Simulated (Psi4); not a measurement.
# CH4AlClO (SMILES C[O][AlH][Cl]): CCSD/6-31G(d) (spherical functions, sweep point 3), part 2 of 2

Psi4 1.11.

### Step 3. The distorted shape, same level

input.in reads:

```
memory 1600 MB

molecule molecule1 {
  0 1
  C     -0.054709     1.465308     0.392253
  O      0.458391     0.266708    -0.116747
  Al    -0.083509    -1.304992    -0.297347
  Cl    -2.015909    -1.793092     0.353653
  H     -0.068509     2.227108    -0.393247
  H     -1.073409     1.350908     0.779253
  H      0.583291     1.827308     1.204253
  H      1.038000    -2.593300    -1.072900
  symmetry c1
}

set reference rhf
set puream true
set scf_type pk
set num_frozen_docc 12

e_tot, wfn = energy('ccsd/6-31G*', return_wfn=True)
```

Launch:

```sh
psi4 input.in input.out -n 1
```

input.out:

```text
Psi4 1.11 release

   => Loading Basis Set <=

    Name: 6-31G*
    Role: ORBITAL
    Keyword: BASIS

         ---------------------------------------------------------
                                   SCF
                              RHF Reference
                        1 Threads,   1525 MiB Core
         ---------------------------------------------------------

  ==> Geometry <==

    Molecular point group: c1
    Full point group: C1

    Geometry (in Angstrom), charge = 0, multiplicity = 1:

       Center              X                  Y                   Z               Mass
    ------------   -----------------  -----------------  -----------------  -----------------
         C            0.643216664111     2.244537738161     0.310264029497    12.000000000000
         O            1.156316664111     1.045937738161    -0.198735970503    15.994914619570
         AL           0.614416664111    -0.525762261839    -0.379335970503    26.981538530000
         CL          -1.317983335889    -1.013862261839     0.271664029497    34.968852682000
         H            0.629416664111     3.006337738161    -0.475235970503     1.007825032230
         H           -0.375483335889     2.130137738161     0.697264029497     1.007825032230
         H            1.281216664111     2.606537738161     1.122264029497     1.007825032230
         H            1.735925664111    -1.814070261839    -1.154888970503     1.007825032230

  Running in c1 symmetry.

  Rotational constants: A =      0.30009  B =      0.08235  C =      0.06541 [cm^-1]
  Rotational constants: A =   8996.47810  B =   2468.84532  C =   1960.98779 [MHz]
  Nuclear repulsion =  194.892415316106252

  Charge       = 0
  Multiplicity = 1
  Electrons    = 48
  Nalpha       = 24
  Nbeta        = 24

  ==> Algorithm <==

  SCF Algorithm Type is PK.
  DIIS enabled.
  MOM disabled.
  Fractional occupation disabled.
  Guess Type is SAD.
  Energy threshold   = 1.00e-08
  Density threshold  = 1.00e-08
  Integral threshold = 1.00e-12

  ==> Primary Basis <==

  Basis Set: 6-31G*
    Blend: 6-31G*
    Number of shells: 36
    Number of basis functions: 72
    Number of Cartesian functions: 76
    Spherical Harmonics?: true
    Max angular momentum: 2

  ==> Integral Setup <==

  Using in-core PK algorithm.
   Calculation information:
      Number of atoms:                   8
      Number of AO shells:              36
      Number of primitives:            100
      Number of atomic orbitals:        76
      Number of basis functions:        72

      Integral cutoff                 1.00e-12
      Number of threads:                 1

  Performing in-core PK
  Using 6909012 doubles for integral storage.
  We computed 192147 shell quartets total.
  Whereas there are 222111 unique shell quartets.

  ==> DiskJK: Disk-Based J/K Matrices <==

    J tasked:                  Yes
    K tasked:                  Yes
    wK tasked:                  No
    Memory [MiB]:             1144
    Schwarz Cutoff:          1E-12

  Minimum eigenvalue in the overlap matrix is 1.3663471515E-02.
  Reciprocal condition number of the overlap matrix is 2.9109154957E-03.
    Using symmetric orthogonalization.

  ==> Pre-Iterations <==

  SCF Guess: Superposition of Atomic Densities via on-the-fly atomic UHF (no occupation information).

   -------------------------
    Irrep   Nso     Nmo
   -------------------------
     A         72      72
   -------------------------
    Total      72      72
   -------------------------

  ==> Iterations <==

                        Total Energy        Delta E     RMS |[F,P]|

   @RHF iter SAD:  -815.49369679212361   -8.15494e+02   0.00000e+00
   @RHF iter   1:  -816.44317422443874   -9.49477e-01   6.07182e-03 ADIIS/DIIS
   @RHF iter   2:  -816.50207749350784   -5.89033e-02   3.97779e-03 ADIIS/DIIS
   @RHF iter   3:  -816.53249947813970   -3.04220e-02   4.86145e-04 ADIIS/DIIS
   @RHF iter   4:  -816.53328330952399   -7.83831e-04   1.09691e-04 ADIIS/DIIS
   @RHF iter   5:  -816.53333316228372   -4.98528e-05   2.29068e-05 DIIS
   @RHF iter   6:  -816.53333616061389   -2.99833e-06   5.86602e-06 DIIS
   @RHF iter   7:  -816.53333641555662   -2.54943e-07   1.69153e-06 DIIS
   @RHF iter   8:  -816.53333643655742   -2.10008e-08   4.98159e-07 DIIS
   @RHF iter   9:  -816.53333643823089   -1.67347e-09   8.33196e-08 DIIS
   @RHF iter  10:  -816.53333643827784   -4.69527e-11   2.02486e-08 DIIS
   @RHF iter  11:  -816.53333643828068   -2.84217e-12   5.58380e-09 DIIS
  Energy and wave function converged.

  ==> Post-Iterations <==

    Orbital Energies [Eh]
    ---------------------

    Doubly Occupied:

       1A   -104.806075     2A    -58.527519     3A    -20.556089
       4A    -11.280935     5A    -10.547132     6A     -8.014906
       7A     -8.013124     8A     -8.012913     9A     -4.946234
      10A     -3.262442    11A     -3.261096    12A     -3.258260
      13A     -1.340808    14A     -1.083131    15A     -0.927339
      16A     -0.666783    17A     -0.629288    18A     -0.623768
      19A     -0.550789    20A     -0.480534    21A     -0.477168
      22A     -0.462234    23A     -0.455157    24A     -0.428611

    Virtual:

      25A      0.068966    26A      0.093028    27A      0.144512
      28A      0.200310    29A      0.228639    30A      0.298256
      31A      0.301013    32A      0.318887    33A      0.326953
      34A      0.358503    35A      0.378107    36A      0.450066
      37A      0.545504    38A      0.601077    39A      0.672880
      40A      0.676730    41A      0.685928    42A      0.708248
      43A      0.747841    44A      0.773797    45A      0.787156
      46A      0.847594    47A      0.919061    48A      1.022845
      49A      1.119406    50A      1.128239    51A      1.153923
      52A      1.164928    53A      1.183239    54A      1.232309
      55A      1.240077    56A      1.278347    57A      1.304044
      58A      1.345703    59A      1.444862    60A      1.544843
      61A      1.626866    62A      1.820549    63A      1.921674
      64A      1.963060    65A      2.139746    66A      2.425514
      67A      2.471282    68A      2.506211    69A      2.537538
      70A      2.719670    71A      2.871240    72A      3.147983

    Final Occupation by Irrep:
              A
    DOCC [    24 ]
    NA   [    24 ]
    NB   [    24 ]

  @RHF Final Energy:  -816.53333643828068

   => Energetics <=

    Nuclear Repulsion Energy =            194.8924153161062520
    One-Electron Energy =               -1517.6268327219283947
    Two-Electron Energy =                 506.2010809675414293
    Total Energy =                       -816.5333364382806849

Computation Completed

Properties will be evaluated at   0.000000,   0.000000,   0.000000 [a0]

Properties computed using the SCF density matrix

 Multipole Moments:

 ------------------------------------------------------------------------------------
     Multipole            Electronic (a.u.)      Nuclear  (a.u.)        Total (a.u.)
 ------------------------------------------------------------------------------------

 L = 1.  Multiply by 2.5417464519 to convert [e a0] to [Debye]
 Dipole X            :         -3.5875475            3.7087933            0.1212457
 Dipole Y            :         -6.4003768            6.9789540            0.5785772
 Dipole Z            :         -0.1818483            0.2797180            0.0978698
 Magnitude           :                                                    0.5991917

 ------------------------------------------------------------------------------------

	total time  =          1 seconds =       0.02 minutes
 MINTS: Wrapper to libmints.

   Calculation information:
      Number of threads:                 1
      Number of atoms:                   8
      Number of AO shells:              36
      Number of SO shells:              36
      Number of primitives:            100
      Number of atomic orbitals:        76
      Number of basis functions:        72

      Number of irreps:                  1
      Integral cutoff                 1.00e-12
      Number of functions per irrep: [  72 ]

 OEINTS: Overlap, kinetic, potential, dipole, and quadrupole integrals
         stored in file 35.

      Computing two-electron integrals...done
      Computed 3028640 non-zero two-electron integrals.
        Stored in file 33.

	Wfn Parameters:
	--------------------
	Wavefunction         = CCSD
	Number of irreps     = 1
	Number of MOs        = 72
	Number of active MOs = 60
	AO-Basis             = NONE
	Semicanonical        = false
	Reference            = RHF
	Print Level          = 1

	IRREP	# MOs	# FZDC	# DOCC	# SOCC	# VIRT	# FZVR
	-----	-----	------	------	------	------	------
	 A	   72	    12	    12	    0	    48	    0
	Transforming integrals...
	IWL integrals will be deleted.
	(OO|OO)...
	Presorting SO-basis two-electron integrals.
	Sorting File: SO Ints (nn|nn) nbuckets = 1
	Constructing frozen core operators
	Starting first half-transformation.
	Sorting half-transformed integrals.
	First half integral transformation complete.
	Starting second half-transformation.
	Two-electron integral transformation complete.
	(OO|OV)...
	Starting second half-transformation.
	Two-electron integral transformation complete.
	(OO|VV)...
	Starting second half-transformation.
	Two-electron integral transformation complete.
	(OV|OO)...
	Starting first half-transformation.
	Sorting half-transformed integrals.
	First half integral transformation complete.
	Starting second half-transformation.
	Two-electron integral transformation complete.
	(OV|OV)...
	Starting second half-transformation.
	Two-electron integral transformation complete.
	(OV|VV)...
	Starting second half-transformation.
	Two-electron integral transformation complete.
	(VV|OO)...
	Starting first half-transformation.
	Sorting half-transformed integrals.
	First half integral transformation complete.
	Starting second half-transformation.
	Two-electron integral transformation complete.
	(VV|OV)...
	Starting second half-transformation.
	Two-electron integral transformation complete.
	(VV|VV)...
	Starting second half-transformation.
	Two-electron integral transformation complete.
	Frozen core energy     =   -918.77655475427696

	Size of irrep 0 of <ab|cd> integrals:      5.308 (MW) /     42.467 (MB)
	Total:                                     5.308 (MW) /     42.467 (MB)

	Size of irrep 0 of <ia|bc> integrals:      1.327 (MW) /     10.617 (MB)
	Total:                                     1.327 (MW) /     10.617 (MB)

	Size of irrep 0 of tijab amplitudes:       0.332 (MW) /      2.654 (MB)
	Total:                                     0.332 (MW) /      2.654 (MB)

	Nuclear Rep. energy          =    194.89241531610625
	SCF energy                   =   -816.53333643828068
	One-electron energy          =   -169.04717595243389
	Two-electron energy          =     76.39797895232441
	Reference energy             =   -816.53333643828023

	total time  =          1 seconds =       0.02 minutes
            **************************
            *                        *
            *        CCENERGY        *
            *                        *
            **************************

    Nuclear Rep. energy (wfn)     =  194.892415316106252
    SCF energy          (wfn)     = -816.533336438280685
    Reference energy    (file100) = -816.533336438280230

    Input parameters:
    -----------------
    Wave function   =     CCSD
    Reference wfn   =     RHF
    Brueckner       =     No
    Memory (Mbytes) =     1600.0
    Maxiter         =     50
    R_Convergence   =     1.0e-07
    E_Convergence   =     1.0e-06
    Restart         =     Yes
    DIIS            =     Yes
    AO Basis        =     NONE
    ABCD            =     NEW
    Cache Level     =     2
    Cache Type      =     LOW
    Print Level     =     1
    Num. of threads =     1
    # Amps to Print =     10
    Print MP2 Amps? =     No
    Analyze T2 Amps =     No
    Print Pair Ener =     No
    Local CC        =     No
    SCS-MP2         =     False
    SCSN-MP2        =     False
    SCS-CCSD        =     False

MP2 correlation energy -0.4833241935278510
                Solving CC Amplitude Equations
                ------------------------------
  Iter             Energy              RMS        T1Diag      D1Diag    New D1Diag    D2Diag
  ----     ---------------------    ---------   ----------  ----------  ----------   --------
     0        -0.483324193527851    0.000e+00    0.000000    0.000000    0.000000    0.121039
     1        -0.504937768717747    7.521e-02    0.009866    0.031018    0.031018    0.134981
     2        -0.518636970213633    2.732e-02    0.010556    0.031873    0.031873    0.148335
     3        -0.522359011406806    1.353e-02    0.012768    0.040764    0.040764    0.156066
     4        -0.522250581483809    3.405e-03    0.013322    0.043197    0.043197    0.157882
     5        -0.522239439649162    1.439e-03    0.013546    0.044502    0.044502    0.158334
     6        -0.522244455103282    4.874e-04    0.013636    0.045064    0.045064    0.158379
     7        -0.522236355385294    1.620e-04    0.013657    0.045219    0.045219    0.158348
     8        -0.522236559710758    5.161e-05    0.013662    0.045266    0.045266    0.158335
     9        -0.522237801753719    1.698e-05    0.013663    0.045277    0.045277    0.158332
    10        -0.522237275037049    6.288e-06    0.013663    0.045280    0.045280    0.158330
    11        -0.522237366819563    2.025e-06    0.013663    0.045280    0.045280    0.158330
    12        -0.522237330927443    6.514e-07    0.013663    0.045281    0.045281    0.158330
    13        -0.522237345406604    2.277e-07    0.013663    0.045281    0.045281    0.158330
    14        -0.522237350448033    7.788e-08    0.013663    0.045281    0.045281    0.158330

    Iterations converged.

    Largest TIA Amplitudes:
              8   0         0.0281873419
             10   0         0.0260088148
             11   1        -0.0174912087
              4   0        -0.0168850321
              6   1        -0.0138317996
              3   1        -0.0117392095
              8   6        -0.0115748030
             11   4         0.0102718893
              4   7         0.0094253427
              9   1        -0.0089976603

    Largest TIjAb Amplitudes:
     11  11   1   1        -0.0537779838
     11  11   1   3         0.0385447012
     11  11   3   1         0.0385447012
     11  11   3   3        -0.0307579971
      4   4   7   7        -0.0259656584
      8   8  26  26        -0.0232086224
     11  11   1   5        -0.0211325058
     11  11   5   1        -0.0211325058
     11  11   4   4        -0.0209159256
     10  10  33  33        -0.0196986476

    SCF energy       (wfn)                    = -816.533336438280685
    Reference energy (file100)                = -816.533336438280230

    Opposite-spin MP2 correlation energy      =   -0.361991381073973
    Same-spin MP2 correlation energy          =   -0.121332812453878
    Singles MP2 correlation energy            =   -0.000000000000000
    MP2 correlation energy                    =   -0.483324193527851
      * MP2 total energy                      = -817.016660631808122

    Opposite-spin CCSD correlation energy     =   -0.410766823790317
    Same-spin CCSD correlation energy         =   -0.111470526657716
    Singles CCSD correlation energy           =    0.000000000000000
    CCSD correlation energy                   =   -0.522237350448033
      * CCSD total energy                     = -817.055573788728225

    Psi4 run time: 0:00:07.43
```

It took 8.4 s on 1 thread of Intel Xeon 6975P-C (Granite Rapids), shared host; peak memory 0.37 GiB.

### Step 4. Outcome

The summary covers parts 1 to 2.

Level: CCSD/6-31G* (spherical functions, sweep point 3), 12 core orbitals frozen.

| quantity | value |
| --- | --- |
| first shape: total energy | -817.07193 Eh |
| first shape: HOMO energy (Hartree–Fock orbitals) | -12.25 eV |
| first shape: LUMO energy (Hartree–Fock orbitals) | 1.97 eV |
| first shape: HOMO–LUMO gap (Hartree–Fock orbitals) | 14.22 eV |
| first shape: correlation energy (12 core orbitals frozen) | -518.5 mEh |
| first shape: T1 diagnostic | 0.013 |
| distorted shape: total energy | -817.05557 Eh |
| distorted shape: HOMO energy (Hartree–Fock orbitals) | -11.66 eV |
| distorted shape: LUMO energy (Hartree–Fock orbitals) | 1.88 eV |
| distorted shape: HOMO–LUMO gap (Hartree–Fock orbitals) | 13.54 eV |
| distorted shape: correlation energy (12 core orbitals frozen) | -522.2 mEh |
| distorted shape: T1 diagnostic | 0.014 |
| energy change with the Al3–H8 bond stretched from 1.563 to 1.876 Å | 0.445 eV |

**Reading.** With the Al3–H8 bond stretched from 1.563 to 1.876 Å the energy rises by 0.45 eV (10.3 kcal/mol). The first shape isn't relaxed at this level, so the change isn't measured from a minimum.
